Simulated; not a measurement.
**CdSe3S: one candidate of a structure search**

The task: take a trial cell of CdSe3S to zero force and stress.

Program: an electronic-structure code. Level of theory: DFT PBE, scalar-relativistic, plane waves, PAW. These are calculated values, not measurements.

### 1 The starting structure

Symmetry: Pm-3m, No. 221, cubic system. Conventional cell: a = 5.085 Å, b = 5.085 Å, c = 5.085 Å, α = 90.00°, β = 90.00°, γ = 90.00°. Around Cd (site symmetry m-3m) lie 12 Se at 3.60 Å. Around Se (site symmetry 4/mmm) lie 2 S at 2.54 Å and 4 Cd at 3.60 Å and 8 Se at 3.60 Å. Around S (site symmetry m-3m) lie 6 Se at 2.54 Å.

Structure file:

```
Cd Se S
1.0
     5.08474    0.00000    0.00000
     0.00000    5.08474    0.00000
     0.00000    0.00000    5.08474
Cd Se S
1 3 1
Direct
  0.50000 0.50000 0.50000
  0.00000 0.50000 0.00000
  0.00000 0.00000 0.50000
  0.50000 0.00000 0.00000
  0.00000 0.00000 0.00000
```

Recipe of the guess: species swapped into a database cell of SrZrO3 (Pm-3m, No. 221), with Cd on the Sr sites, S on the Zr sites and Se on the O sites. The dimensions are guesses.

### 2 A first look at the guess

input.yaml reads:

```yaml
crystal:
  lattice:
    - [5.08473665, 0.0, 0.0]
    - [0.0, 5.08473665, 0.0]
    - [0.0, 0.0, 5.08473665]
  atoms:
    - { symbol: Cd, position: [0.5, 0.5, 0.5] }
    - { symbol: Se, position: [0.0, 0.5, 0.0] }
    - { symbol: Se, position: [0.0, 0.0, 0.5] }
    - { symbol: Se, position: [0.5, 0.0, 0.0] }
    - { symbol: S, position: [0.0, 0.0, 0.0] }
basis:
  ecutwfc: 420
kpoints:
  mp_grid: { grid: [4, 4, 4] }
hamiltonian:
  xc: pbe
scf:
  occupations: { method: gaussian, width: 0.1 }
  lower_state_search: "off"
output:
  forces: true
  stress: true
  eigenvalues: true
```

On the command line:

```
> dft run input.yaml --threads 1 --pin off --max-ram 2560MiB --backend cpu --events-out ev --progress --plain --runs-dir out
```

Standard output (excerpt; [...] marks lines left out):

```text
Warning: RAYON_NUM_THREADS=1 ignored (pool sized by the plan → 1); use --threads N
[...]
Pseudopotentials: kind: paw
Pseudopotential: Cd, paw, valence charge 20, recommended cutoff 420 eV (normal), Cd.paw
Pseudopotential: Se, paw, valence charge 16, recommended cutoff 420 eV (normal), Se.paw
Pseudopotential: S, paw, valence charge 6, recommended cutoff 420 eV (normal), S.paw
Functional definition: PBE
[...]
Crystal: 5 atoms, lattice volume = 131.464 Å³
Basis set: ecut = 420 eV, 2553 PW (Γ), exchange–correlation on 72×72×72 points (8 copies of the dense FFT grid, shifted against one another)
Bands: 45, of which v1, the nominal top of the filled ones, is band 37 counted from 1 (36 counted from 0)
Symmetry: 48 space group operations
Space group: Pm-3m (ITA 221), of the structure as read, at distance tolerance 5.1e-5 Å
k-points: 10 of 64
[...]
SCF iter   1: F=—  HF=-25561.730417 eV  |F-HF|=—  |Δ(HF+E_count)|=         —  Δρ=1.02e-2  dr2=3.12e-1  ethr=1.77e-3  ⟨swp⟩=6.5  Hψ=1643  notcnv=0  defer=1
[...]
SCF iter   7: F=-25561.629830 eV  HF=-25561.629830 eV  |F-HF|=5.80e-8  |Δ(HF+E_count)|=   1.03e-7  Δρ=5.80e-6  dr2=9.34e-8  ethr=1.35e-10  ⟨swp⟩=8.3  Hψ=2079  notcnv=0
[...]
SCF converged after 7 iterations
Free energy (F): -25561.629830 eV
[...]
E sigma→0 (E₀):  -25561.608878 eV
Entropy (-TS):   -0.041904 eV (-8.381 meV/atom)
Fermi energy:    6.829092 eV
[...]
--- Forces (eV/Å), atoms counted from 1 ---
  atom   1  Cd     0.00000000    -0.00000000     0.00000000
  atom   2  Se     0.00000000    -0.00000000    -0.00000000
  atom   3  Se     0.00000000     0.00000000     0.00000000
  atom   4  Se     0.00000000    -0.00000000     0.00000000
  atom   5  S     -0.00000000     0.00000000    -0.00000000
[...]
--- Stress (GPa, compression-positive) ---
       -3.703955      -0.000000       0.000000
       -0.000000      -3.703955       0.000000
        0.000000       0.000000      -3.703955
  P = ⅓ Tr σ = -3.7040 GPa (-37.040 kbar)
--- Band table (eV; the first three rows and the last of 10) ---
[...]
```

Run time: 4 s. Hardware: 1 thread of Intel Xeon Platinum 8259CL at 2.50GHz (Skylake/Cascade Lake), shared host; peak memory 0.46 GiB.

From the probe: pressure -3.7 GPa, largest force 0.00 eV/Å, gap on this mesh none (metal). The relaxation goes to the converged mesh at once.

### 3 Relaxation on the finer mesh

input.yaml, as its differences from that of step 2:

```diff
@@ -14,3 +14,3 @@
 kpoints:
-  mp_grid: { grid: [4, 4, 4] }
+  mp_grid: { grid: [8, 8, 8] }
 hamiltonian:
@@ -19,3 +19,2 @@
   occupations: { method: gaussian, width: 0.1 }
-  lower_state_search: "off"
 output:
@@ -24 +23,6 @@
   eigenvalues: true
+relax:
+  adjacent_minimum: "off"
+  f_tol: 0.01
+  max_steps: 80
+  cell: { stress_tol: 0.05 }
```

On the command line:

```
> dft run input.yaml --threads 1 --pin off --max-ram 2560MiB --backend cpu --events-out ev --progress --plain --runs-dir out
```

Standard output:

```text
Warning: RAYON_NUM_THREADS=1 ignored (pool sized by the plan → 1); use --threads N
Engine: dft, x86_64-unknown-linux-gnu
[... 5 set-up lines as earlier in the session ...]
  parameter kappa = 0.804
  parameter beta = 0.06672455060314922
  exchange = pbe_x(kappa = kappa, mu = beta*pi^2/3)
  correlation = pbe_c(beta = beta)
Crystal: 5 atoms, lattice volume = 131.464 Å³
Basis set: ecut = 420 eV, 2553 PW (Γ), exchange–correlation on 72×72×72 points (8 copies of the dense FFT grid, shifted against one another)
Bands: 45, of which v1, the nominal top of the filled ones, is band 37 counted from 1 (36 counted from 0)
[... 2 set-up lines as earlier in the session ...]
k-points: 35 of 512
Non-local potential: Cd, projectors of the file, l = 0: 3, l = 1: 2, l = 2: 2, l = 3: 1
Non-local potential: Se, projectors of the file, l = 0: 2, l = 1: 2, l = 2: 3, l = 3: 1
Non-local potential: S, projectors of the file, l = 0: 2, l = 1: 2, l = 2: 2
PAW form: soft (Blöchl's): semilocal exchange-correlation on the pseudo side does not see the compensation charge
PAW one-centre angular grid: Cd, 590 points (default); XC on 64 Gauss nodes
PAW one-centre angular grid: Se, 590 points (default); XC on 64 Gauss nodes
PAW one-centre angular grid: S, 110 points (default); XC on 64 Gauss nodes
Initial density: superposition of atomic densities (neutral atoms: chi_scale 0, normalization atom), corrected by the library's trained network
Initial wavefunctions: pseudopotential atomic-orbital guess
Functional: x = pbe(κ = 0.804, μ = 0.2195149727645171), c = pbe(β = 0.06672455060314922)
SCF iter   1: F=—  HF=-25561.544051 eV  |F-HF|=—  |Δ(HF+E_count)|=         —  Δρ=1.28e-3  dr2=3.71e-3  ethr=1.77e-3  ⟨swp⟩=6.6  Hψ=5754  notcnv=0  defer=13
preconditioner: auto → LDOS  [metal: Δε(μ)=0.022 eV  Ē_g=10.010 eV  σ=0.100 eV  W_gap=0.12  n_scr=32 (ndim 8)  ℏωp=19.4 eV  f_vac=0.022  D(μ)=4.05/eV (n_scr^D=26)  β→1.0]
SCF iter   2: F=—  HF=-25561.546446 eV  |F-HF|=—  |Δ(HF+E_count)|=   2.40e-3  Δρ=5.69e-4  dr2=6.40e-4  ethr=5.01e-6  ⟨swp⟩=2.0  Hψ=2493  notcnv=0  defer=20
SCF iter   3: F=—  HF=-25561.546371 eV  |F-HF|=—  |Δ(HF+E_count)|=   7.52e-5  Δρ=2.23e-4  dr2=6.85e-5  ethr=8.65e-7  ⟨swp⟩=2.7  Hψ=2830  notcnv=0  defer=20
SCF iter   4: F=—  HF=-25561.546441 eV  |F-HF|=—  |Δ(HF+E_count)|=   6.98e-5  Δρ=7.37e-5  dr2=5.62e-6  ethr=9.25e-8  ⟨swp⟩=2.0  Hψ=2755  notcnv=0  defer=20
SCF iter   5: F=—  HF=-25561.546441 eV  |F-HF|=—  |Δ(HF+E_count)|=   3.75e-7  Δρ=3.44e-5  dr2=1.59e-6  ethr=7.59e-9  ⟨swp⟩=2.1  Hψ=2787  notcnv=0  defer=20
SCF iter   6: F=-25561.546441 eV  HF=-25561.546441 eV  |F-HF|=3.02e-8  |Δ(HF+E_count)|=   3.71e-7  Δρ=5.29e-6  dr2=2.71e-8  ethr=1.35e-10  ⟨swp⟩=7.3  Hψ=7893  notcnv=0
SCF 1 converged in 6 iterations: F = -25561.546441 eV  dr2 = 2.71e-8
relax step   1: F+E_penalty+E_count = -25561.54644080 eV  Δ(F+E_penalty+E_count) = +0.000e0 eV  max|allowed force component| = 1.017e-28 eV/Å  Δτ_max = 0.0000 Å  P = -4.455 GPa  Ω = 131.464 Å³  (6 SCF iters, dr2 threshold 1.00e-7 eV, accepted)
Crystal: 5 atoms, lattice volume = 120.077 Å³
Basis set: ecut = 420 eV, 2325 PW (Γ), exchange–correlation on 72×72×72 points (8 copies of the dense FFT grid, shifted against one another)
Initial density: handed on by an earlier stage of this run
Initial wavefunctions: those handed on with the density
iter 1 solved again at ethr=6.79e-5 eV; its pass at ethr=3.10e-3 eV (dr2=5.02e-2 eV) is discarded
SCF iter   1: F=—  HF=-25561.768218 eV  |F-HF|=—  |Δ(HF+E_count)|=         —  Δρ=3.74e-3  dr2=4.84e-2  ethr=6.79e-5  ⟨swp⟩=1.5  Hψ=6948  notcnv=0
preconditioner: auto → Kerker (q_TF=auto, 2.517 Å⁻¹)  [metal: Δε(μ)=0.041 eV  Ē_g=10.468 eV  σ=0.100 eV  W_gap=0.22  n_scr=26 (ndim 8)  ℏωp=20.3 eV  f_vac=0.008  D(μ)=3.36/eV (n_scr^D=26)]
SCF iter   2: F=—  HF=-25561.759467 eV  |F-HF|=—  |Δ(HF+E_count)|=   8.75e-3  Δρ=2.16e-3  dr2=1.80e-2  ethr=6.53e-5  ⟨swp⟩=2.0  Hψ=1790  notcnv=0
SCF iter   3: F=—  HF=-25561.754781 eV  |F-HF|=—  |Δ(HF+E_count)|=   4.69e-3  Δρ=6.52e-4  dr2=1.59e-3  ethr=2.44e-5  ⟨swp⟩=1.7  Hψ=1626  notcnv=0
SCF iter   4: F=—  HF=-25561.754449 eV  |F-HF|=—  |Δ(HF+E_count)|=   3.32e-4  Δρ=2.63e-4  dr2=1.15e-4  ethr=2.15e-6  ⟨swp⟩=2.0  Hψ=2200  notcnv=0  defer=1
SCF iter   5: F=—  HF=-25561.754589 eV  |F-HF|=—  |Δ(HF+E_count)|=   1.40e-4  Δρ=7.85e-5  dr2=1.61e-5  ethr=1.55e-7  ⟨swp⟩=2.2  Hψ=2746  notcnv=0  defer=1
SCF iter   6: F=—  HF=-25561.754584 eV  |F-HF|=—  |Δ(HF+E_count)|=   4.77e-6  Δρ=4.55e-5  dr2=2.80e-6  ethr=2.17e-8  ⟨swp⟩=2.0  Hψ=2691  notcnv=0  defer=1
SCF iter   7: F=-25561.754584 eV  HF=-25561.754584 eV  |F-HF|=4.31e-8  |Δ(HF+E_count)|=   5.70e-7  Δρ=1.31e-5  dr2=3.50e-7  ethr=6.76e-10  ⟨swp⟩=7.2  Hψ=7154  notcnv=0
SCF 2 converged in 7 iterations: F = -25561.754584 eV  dr2 = 3.50e-7
relax step   2: F+E_penalty+E_count = -25561.75458444 eV  Δ(F+E_penalty+E_count) = -2.081e-1 eV  max|allowed force component| = 1.004e-29 eV/Å  Δτ_max = 0.0000 Å  P = -1.040 GPa  Ω = 120.077 Å³  energy of the carried Pulay correction = +1.389e-3 eV  (7 SCF iters, dr2 threshold 5.00e-7 eV, accepted)
Crystal: 5 atoms, lattice volume = 116.992 Å³
Basis set: ecut = 420 eV, 2301 PW (Γ), exchange–correlation on 72×72×72 points (8 copies of the dense FFT grid, shifted against one another)
iter 1 solved again at ethr=5.63e-6 eV; its pass at ethr=3.10e-3 eV (dr2=4.17e-3 eV) is discarded
SCF iter   1: F=—  HF=-25561.763730 eV  |F-HF|=—  |Δ(HF+E_count)|=         —  Δρ=1.11e-3  dr2=4.04e-3  ethr=5.63e-6  ⟨swp⟩=1.2  Hψ=6720  notcnv=0
preconditioner: auto → Kerker (q_TF=auto, 2.528 Å⁻¹)  [metal: Δε(μ)=0.050 eV  Ē_g=10.554 eV  σ=0.100 eV  W_gap=0.27  n_scr=26 (ndim 8)  ℏωp=20.6 eV  f_vac=0.007  D(μ)=3.12/eV (n_scr^D=18)]
SCF iter   2: F=—  HF=-25561.763005 eV  |F-HF|=—  |Δ(HF+E_count)|=   7.25e-4  Δρ=6.48e-4  dr2=1.49e-3  ethr=5.46e-6  ⟨swp⟩=2.0  Hψ=1761  notcnv=0
SCF iter   3: F=—  HF=-25561.762622 eV  |F-HF|=—  |Δ(HF+E_count)|=   3.83e-4  Δρ=1.91e-4  dr2=1.30e-4  ethr=2.01e-6  ⟨swp⟩=1.7  Hψ=1643  notcnv=0
SCF iter   4: F=—  HF=-25561.762743 eV  |F-HF|=—  |Δ(HF+E_count)|=   1.22e-4  Δρ=7.91e-5  dr2=1.03e-5  ethr=1.75e-7  ⟨swp⟩=2.0  Hψ=2058  notcnv=0
SCF iter   5: F=—  HF=-25561.762742 eV  |F-HF|=—  |Δ(HF+E_count)|=   1.29e-6  Δρ=2.58e-5  dr2=1.44e-6  ethr=1.39e-8  ⟨swp⟩=2.0  Hψ=2735  notcnv=0
SCF iter   6: F=-25561.762742 eV  HF=-25561.762742 eV  |F-HF|=3.03e-9  |Δ(HF+E_count)|=   4.40e-7  Δρ=1.41e-5  dr2=2.35e-7  ethr=6.76e-10  ⟨swp⟩=5.4  Hψ=6689  notcnv=0
SCF 3 converged in 6 iterations: F = -25561.762742 eV  dr2 = 2.35e-7
relax step   3: F+E_penalty+E_count = -25561.76274173 eV  Δ(F+E_penalty+E_count) = -8.157e-3 eV  max|allowed force component| = 1.611e-28 eV/Å  Δτ_max = 0.0000 Å  P = +0.267 GPa  Ω = 116.992 Å³  energy of the carried Pulay correction = +1.787e-3 eV  (6 SCF iters, dr2 threshold 5.00e-7 eV, accepted)
Crystal: 5 atoms, lattice volume = 117.587 Å³
iter 1 solved again at ethr=3.66e-7 eV; its pass at ethr=3.10e-3 eV (dr2=2.71e-4 eV) is discarded
SCF iter   1: F=—  HF=-25561.763056 eV  |F-HF|=—  |Δ(HF+E_count)|=         —  Δρ=2.19e-4  dr2=1.59e-4  ethr=3.66e-7  ⟨swp⟩=2.0  Hψ=6584  notcnv=0
preconditioner: auto → Kerker (q_TF=auto, 2.526 Å⁻¹)  [metal: Δε(μ)=0.050 eV  Ē_g=10.511 eV  σ=0.100 eV  W_gap=0.27  n_scr=26 (ndim 8)  ℏωp=20.5 eV  f_vac=0.008  D(μ)=3.14/eV (n_scr^D=18)]
SCF iter   2: F=—  HF=-25561.763172 eV  |F-HF|=—  |Δ(HF+E_count)|=   1.16e-4  Δρ=1.28e-4  dr2=5.59e-5  ethr=2.15e-7  ⟨swp⟩=1.9  Hψ=1649  notcnv=0
SCF iter   3: F=—  HF=-25561.763158 eV  |F-HF|=—  |Δ(HF+E_count)|=   1.43e-5  Δρ=3.59e-5  dr2=4.45e-6  ethr=7.55e-8  ⟨swp⟩=1.7  Hψ=1729  notcnv=0
SCF iter   4: F=—  HF=-25561.763157 eV  |F-HF|=—  |Δ(HF+E_count)|=   1.03e-6  Δρ=1.47e-5  dr2=3.75e-7  ethr=6.01e-9  ⟨swp⟩=2.0  Hψ=2452  notcnv=0
SCF iter   5: F=-25561.763157 eV  HF=-25561.763157 eV  |F-HF|=2.44e-8  |Δ(HF+E_count)|=   7.69e-8  Δρ=5.76e-6  dr2=5.72e-8  ethr=2.41e-10  ⟨swp⟩=5.0  Hψ=6085  notcnv=0
SCF 4 converged in 5 iterations: F = -25561.763157 eV  dr2 = 5.72e-8
relax step   4: F+E_penalty+E_count = -25561.76315668 eV  Δ(F+E_penalty+E_count) = -4.150e-4 eV  max|allowed force component| = 1.344e-29 eV/Å  Δτ_max = 0.0000 Å  P = -0.001 GPa  Ω = 117.587 Å³  energy of the carried Pulay correction = +1.709e-3 eV  (5 SCF iters, dr2 threshold 1.79e-7 eV, accepted)
Initial wavefunctions: pseudopotential atomic-orbital guess (no wavefunctions were taken with the density)
iter 1 solved again at ethr=8.65e-8 eV; its pass at ethr=3.10e-3 eV (dr2=6.40e-5 eV) is discarded
SCF iter   1: F=—  HF=-25561.761239 eV  |F-HF|=—  |Δ(HF+E_count)|=         —  Δρ=1.52e-4  dr2=4.41e-6  ethr=8.65e-8  ⟨swp⟩=3.0  Hψ=9442  notcnv=0
preconditioner: auto → Kerker (q_TF=auto, 2.526 Å⁻¹)  [metal: Δε(μ)=0.050 eV  Ē_g=10.514 eV  σ=0.100 eV  W_gap=0.27  n_scr=26 (ndim 8)  ℏωp=20.5 eV  f_vac=0.008  D(μ)=3.14/eV (n_scr^D=18)]
SCF iter   2: F=—  HF=-25561.761390 eV  |F-HF|=—  |Δ(HF+E_count)|=   1.51e-4  Δρ=7.35e-5  dr2=1.23e-6  ethr=5.97e-9  ⟨swp⟩=2.0  Hψ=2665  notcnv=0
SCF iter   3: F=—  HF=-25561.761391 eV  |F-HF|=—  |Δ(HF+E_count)|=   1.43e-6  Δρ=2.38e-5  dr2=2.27e-7  ethr=1.66e-9  ⟨swp⟩=2.0  Hψ=1904  notcnv=0
SCF iter   4: F=—  HF=-25561.761391 eV  |F-HF|=—  |Δ(HF+E_count)|=   8.70e-8  Δρ=3.25e-6  dr2=8.37e-9  ethr=3.06e-10  ⟨swp⟩=2.3  Hψ=2405  notcnv=0
SCF iter   5: F=—  HF=-25561.761391 eV  |F-HF|=—  |Δ(HF+E_count)|=   2.04e-9  Δρ=1.23e-6  dr2=1.77e-9  ethr=1.13e-11  ⟨swp⟩=2.0  Hψ=2841  notcnv=0
SCF iter   6: F=—  HF=-25561.761391 eV  |F-HF|=—  |Δ(HF+E_count)|=  1.24e-10  Δρ=2.78e-7  dr2=1.52e-10  ethr=2.39e-12  ⟨swp⟩=2.9  Hψ=2930  notcnv=0
SCF iter   7: F=-25561.761391 eV  HF=-25561.761391 eV  |F-HF|=1.46e-11  |Δ(HF+E_count)|=  1.82e-11  Δρ=5.78e-8  dr2=7.08e-12  ethr=1.00e-12  ⟨swp⟩=4.0  Hψ=4913  notcnv=0
SCF 5 converged in 7 iterations: F = -25561.761391 eV  dr2 = 7.08e-12
relax step   5: F+E_penalty+E_count = -25561.76139107 eV  Δ(F+E_penalty+E_count) = +1.766e-3 eV  max|allowed force component| = 1.524e-29 eV/Å  Δτ_max = 0.0000 Å  P = -0.001 GPa  Ω = 117.587 Å³  stress off target by 1.43e-3 GPa  SCF on the basis re-selected at this cell (its energy is not comparable with the rows above)  (7 SCF iters)
basis re-selected at this cell: Δ(F+E_penalty+E_count) = +1.766e-3 eV, ΔP = -0.001 GPa vs the last step (what re-selecting the basis moved, of the pressure what is left beyond the Pulay correction that the steps carried, after the strain that the cell walked since its last selection, with what the two solves' SCF thresholds leave and, on support functions, any second-order correction that the steps lacked; it is no measure of the basis error at this ecutwfc). This SCF's stress stands 1.43e-3 GPa from its target on what of the cell is left free (relax.cell.stress_tol is 5.00e-2 GPa) and its largest allowed force component is 1.52e-29 eV/Å (relax.f_tol is 1.00e-2 eV/Å): within both
SCF converged after 7 iterations
Free energy (F): -25561.761391 eV
Harris-Foulkes:  -25561.761391 eV  (|F-HF|=1.46e-11)
Internal energy: -25561.745677 eV  (E = F + TS)
E sigma→0 (E₀):  -25561.753534 eV
Entropy (-TS):   -0.015714 eV (-3.143 meV/atom)
Fermi energy:    8.579069 eV
--- Per-component energies (eV) ---
  E_band       = -1616.307087
  E_kinetic    = 962.289377
  E_local      = -10549.397711  (includes V_loc(G=0)·N_el)
  E_nonlocal   = -1720.624704
  E_hartree    = 5092.652442
  E_xc         = -582.971903
  E_vxc        = -598.987120  (∫ρ·V_xc dr)
  E_paw        = -10420.685323  (= ΣΔE_a)
  E_vpaw       = 105.109977  (= ΣTr[D̂ρ^β])
  E_aug_tail   = -0.001712  (compensation charges beyond the density's cutoff)
  E_ewald      = -8343.006142
  E_smearing   = -0.015714  (= −TS)
  E_closure    = -0.000000  (closes the sum)
  Σ components = -25561.761391   (vs F -25561.761391, Δ=0.00e0)
--- Forces (eV/Å), atoms counted from 1 ---
  atom   1  Cd    -0.00000000     0.00000000     0.00000000
  atom   2  Se     0.00000000    -0.00000000    -0.00000000
  atom   3  Se     0.00000000    -0.00000000    -0.00000000
  atom   4  Se     0.00000000     0.00000000     0.00000000
  atom   5  S      0.00000000    -0.00000000    -0.00000000
  max |Σ_I F_I| component: 1.84e-29 eV/Å
--- Stress (GPa, compression-positive) ---
       -0.001432      -0.000000      -0.000000
       -0.000000      -0.001432       0.000000
        0.000000       0.000000      -0.001432
  P = ⅓ Tr σ = -0.0014 GPa (-0.014 kbar)
--- Band table (eV; the first three rows and the last of 35) ---
  k-point 0: bands = ["-93.6288", "-54.6969", "-54.6969", "-54.6969", "-39.2169", "-39.2145", "-39.2145", "-39.1474", "-39.1474", "-39.1474", "-39.1442", "-39.1442", "-39.1442", "-38.9451", "-38.9451", "-38.9450", "-38.9450", "-38.9450", "-38.9436", "-7.9012", "-3.3917", "-3.3917", "-1.2762", "0.5232", "0.5232", "0.5232", "0.5411", "0.5411", "1.3100", "1.3100", "1.3100", "7.3365", "7.3365", "7.3365", "7.4025", "7.7189", "7.7189", "7.7189", "13.3930", "13.3930", "13.3930", "13.8760", "13.8760", "13.8760", "14.5650"]
  k-point 1: bands = ["-93.6288", "-54.6969", "-54.6969", "-54.6969", "-39.2169", "-39.2146", "-39.2145", "-39.1474", "-39.1473", "-39.1473", "-39.1443", "-39.1443", "-39.1442", "-38.9451", "-38.9450", "-38.9450", "-38.9450", "-38.9450", "-38.9436", "-7.8534", "-3.5469", "-3.3855", "-1.4728", "0.5108", "0.5108", "0.5235", "0.5333", "0.5399", "1.3475", "1.3475", "1.8751", "6.5373", "7.2463", "7.2463", "7.6452", "7.6645", "7.6645", "8.3169", "12.9289", "13.4287", "13.7162", "13.7162", "13.9166", "13.9166", "14.3239"]
  k-point 2: bands = ["-93.6288", "-54.6969", "-54.6969", "-54.6969", "-39.2166", "-39.2148", "-39.2145", "-39.1474", "-39.1469", "-39.1469", "-39.1447", "-39.1447", "-39.1442", "-38.9451", "-38.9450", "-38.9450", "-38.9450", "-38.9449", "-38.9438", "-7.7268", "-3.9436", "-3.3705", "-1.7096", "0.4836", "0.4836", "0.5141", "0.5241", "0.5433", "1.4382", "1.4382", "3.1261", "5.9105", "6.9277", "6.9277", "7.4801", "7.6826", "7.6826", "9.2958", "11.0752", "13.5212", "13.5463", "13.8700", "13.8700", "14.3856", "14.3856"]
  k-point 34: bands = ["-93.6288", "-54.6969", "-54.6969", "-54.6969", "-39.2153", "-39.2153", "-39.2153", "-39.1461", "-39.1461", "-39.1461", "-39.1455", "-39.1455", "-39.1455", "-38.9455", "-38.9447", "-38.9447", "-38.9445", "-38.9445", "-38.9445", "-6.4317", "-4.4086", "-4.4086", "-4.4086", "0.5507", "0.5507", "0.5614", "0.5614", "0.5614", "4.5301", "4.5301", "4.5301", "6.4861", "6.4861", "6.4861", "7.0166", "7.1015", "7.1015", "9.0115", "9.2643", "9.2643", "9.2643", "15.3561", "15.3561", "15.3561", "16.8709"]
--- Relaxed structure (4 steps of the walk, 4 accepted, 1 SCFs on fresh bases) ---
  F+E_penalty+E_count = -25561.76139107 eV   max|allowed force component| = 1.524e-29 eV/Å   (the final SCF, on the basis selected at the relaxed cell)
  cell:  # Å, volume = 117.5871 Å³
    - [4.899139826176899, 4.012354050806741e-35, 1.2518544638517031e-33]
    - [-2.16667118743564e-34, 4.899139826176899, 0.0]
    - [9.950638046000719e-34, 0.0, 4.899139826176899]
  atoms:
    - { symbol: Cd, position: [0.5, 0.5, 0.5] }
    - { symbol: Se, position: [-2.777623942199416e-35, 0.5, -2.840751759071496e-36] }
    - { symbol: Se, position: [-2.146345773517444e-35, -4.7345862651188866e-36, 0.5] }
    - { symbol: Se, position: [0.5, 1.1047367951948732e-35, -2.8407517590729224e-36] }
    - { symbol: S, position: [1.641323238582143e-35, -1.2625563373644442e-35, -7.575338024185395e-36] }
```

Run time: 59 s. Hardware: 1 thread of Intel Xeon Platinum 8259CL at 2.50GHz (Skylake/Cascade Lake), shared host; peak memory 0.55 GiB.

Step by step:

| step | E - E(step 1) (eV/cell) | largest force component (eV/Å) | pressure (GPa) | volume (Å³) |
| --- | --- | --- | --- | --- |
| 1 | 0.0000 | 0.0000 | -4.45 | 131.46 |
| 2 | -0.2081 | 0.0000 | -1.04 | 120.08 |
| 3 | -0.2163 | 0.0000 | 0.27 | 116.99 |
| 4 | -0.2167 | 0.0000 | 0.00 | 117.59 |
| 5 | -0.2150 | 0.0000 | 0.00 | 117.59 |

Step 1 is the start. Step 5 repeats the geometry before it on a plane-wave basis chosen anew for that cell, so its energy need not be comparable with the rows above.

|  | before | after | change |
| --- | --- | --- | --- |
| a (Å) | 5.085 | 4.899 | -3.7 % |
| b (Å) | 5.085 | 4.899 | -3.7 % |
| c (Å) | 5.085 | 4.899 | -3.7 % |
| volume (Å³/atom) | 26.29 | 23.52 | -10.6 % |
| shortest distance (Å) | 2.542 | 2.450 | -3.7 % |
| space group (0.01 Å) | Pm-3m | Pm-3m | same |

The run keeps the 48 symmetry operations of the start, so it could not have lowered the symmetry.

[end of part 1 of 2]
